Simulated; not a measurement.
# H2O2 (hydrogen peroxide) at wB97M-V/STO-3G

Aim: the electronic atomisation energy of H2O2 (hydrogen peroxide) at wB97M-V/STO-3G, from 3 runs. 

The results are computed with an electronic-structure code.

36 further runs of the same task are left out: 9 that didn't finish, 27 set aside as unsound or not needed.

## 1. Starting point

H2O2: 4 atoms, total charge 0, spin state singlet. As SMILES, `OO`. The coordinates come from a PBE0-D4/def2-TZVP relaxation.

Bond lengths: O1–O2 1.426 Å, O1–H3 0.965 Å, O2–H4 0.965 Å. Angles: O1–O2–H4 101.1°, O2–O1–H3 101.1°.

## 2. The energy at wB97M-V/STO-3G

job.yaml reads:

```yaml
crystal:
  periodic: [false, false, false]
  atoms:
    - {symbol: O, position_ang: [-0.486800, -0.581100, 0.030600]}
    - {symbol: O, position_ang: [0.048300, 0.728400, 0.206900]}
    - {symbol: H, position_ang: [0.186400, -1.117000, 0.467400]}
    - {symbol: H, position_ang: [0.252100, 0.969800, -0.704900]}
basis:
  gaussian:
    orbitals: STO-3G
accuracy: high
hamiltonian:
  xc: {name: wB97M-V}
total_charge: 0
magnetization:
  spin_polarized: false
```

Command:

```sh
$ dft run job.yaml --threads 1 --pin off --max-ram 2610MiB --events-out events.jsonl --progress --plain --runs-dir runs
```

Log:

```text
Warning: RAYON_NUM_THREADS=1 ignored (pool sized by the plan → 1); use --threads N
Functional definition: wB97M-V
  name "wB97M-V"
  parameter omega = 0.3/bohr
  parameter cx = 0.15
  parameter cx01 = 1.007
  parameter cx10 = 0.259
  parameter css00 = 0.443
  parameter css04 = -1.437
  parameter css10 = -4.535
  parameter css20 = -3.390
  parameter css43 = 4.278
  parameter cos00 = 1.000
  parameter cos10 = 1.358
  parameter cos20 = 2.924
  parameter cos21 = -8.812
  parameter cos60 = -1.390
  parameter cos61 = 9.142
  parameter b = 6.0
  parameter c = 0.01
  gx(w, u) = 1 - cx + cx01*u + cx10*w
  gss(w, u) = css00 + css04*u^4 + css10*w + css20*w^2 + css43*w^4*u^3
  gos(w, u) = cos00 + cos10*w + (cos20 + cos21*u)*w^2 + (cos60 + cos61*u)*w^6
  exchange = spin_sum(e_x_unif_sr(omega)*gx(b97_w, b97_u_x)) + cx*exact_x_sr(omega) + exact_x_lr(omega)
  correlation = spin_sum(e_c_pw_mod_same_spin*gss(b97_w, b97_u_same))
      + integral(e_c_pw_mod_opposite_spin*gos(b97_w_opposite, b97_u_opposite)) + vv10(b, c)
188 factors; integrals over basis functions are off by at most 3.5e-8 eV
101 factors; integrals over basis functions are off by at most 4.2e-10 eV
mean field evaluation 1: about -4066.0728 eV, gradient 1.2e1 eV
mean field evaluation 2: about -4066.6638 eV, gradient 2.2e0 eV
mean field evaluation 4: about -4066.6796 eV, gradient 4.7e-2 eV
mean field evaluation 8: about -4066.6657 eV, gradient 8.8e-4 eV
mean field evaluation 16: about -4066.6657 eV, gradient 5.4e-8 eV
mean field -4066.66571041 eV, -149.4472083725 hartree, gradient 5.4e-8 eV, S^2 0.000000; 0 other end points of the search recorded, 0 dependent functions left out
reference -4066.66571220 eV, -149.4472084383 hartree; 9, 9 occupied and 3, 3 virtual orbitals, 188 factors
Total energy: -4066.66571220 eV, -149.4472084383 hartree
```

Run time: 6.6 s. Hardware: 1 thread of Arm Neoverse V2, shared host; peak memory 0.2 GiB.

## 3. The H atom at the same level

molecule.yaml reads:

```yaml
crystal:
  periodic: [false, false, false]
  atoms:
    - {symbol: H, position_ang: [0.000000, 0.000000, 0.000000]}
basis:
  gaussian: {orbitals: STO-3G}
magnetization: {spin_polarized: true, initial_magnetization: 1}
accuracy: high
hamiltonian: {xc: {name: wB97M-V}}
```

Run the same way, it converges to -0.45654 Eh (log not shown).

## 4. The O atom

job.yaml reads:

```yaml
crystal:
  periodic: [false, false, false]
  atoms:
    - {symbol: O, position_ang: [0.000000, 0.000000, 0.000000]}
basis:
  gaussian: {orbitals: STO-3G}
total_charge: 0
magnetization: {spin_polarized: true, initial_magnetization: 2}
hamiltonian: {xc: {name: wB97M-V}}
accuracy: high
```

Run the same way, it converges to -74.04146 Eh (log not shown).

## 5. Results

At wB97M-V/STO-3G:

| quantity | value |
| --- | --- |
| molecule: total energy | -149.44721 Eh |
| H atom: total energy | -0.45654 Eh |
| H atom: ⟨S²⟩ | 0.750 |
| O atom: total energy | -74.04146 Eh |
| O atom: ⟨S²⟩ | 2.000 |
| electronic atomisation energy | 12.278 eV |

In words: Taking the molecule apart into free atoms costs 12.28 eV (283 kcal/mol), before zero-point energy and without spin-orbit coupling. In a minimal basis such a difference can be off by several eV, whatever the method.
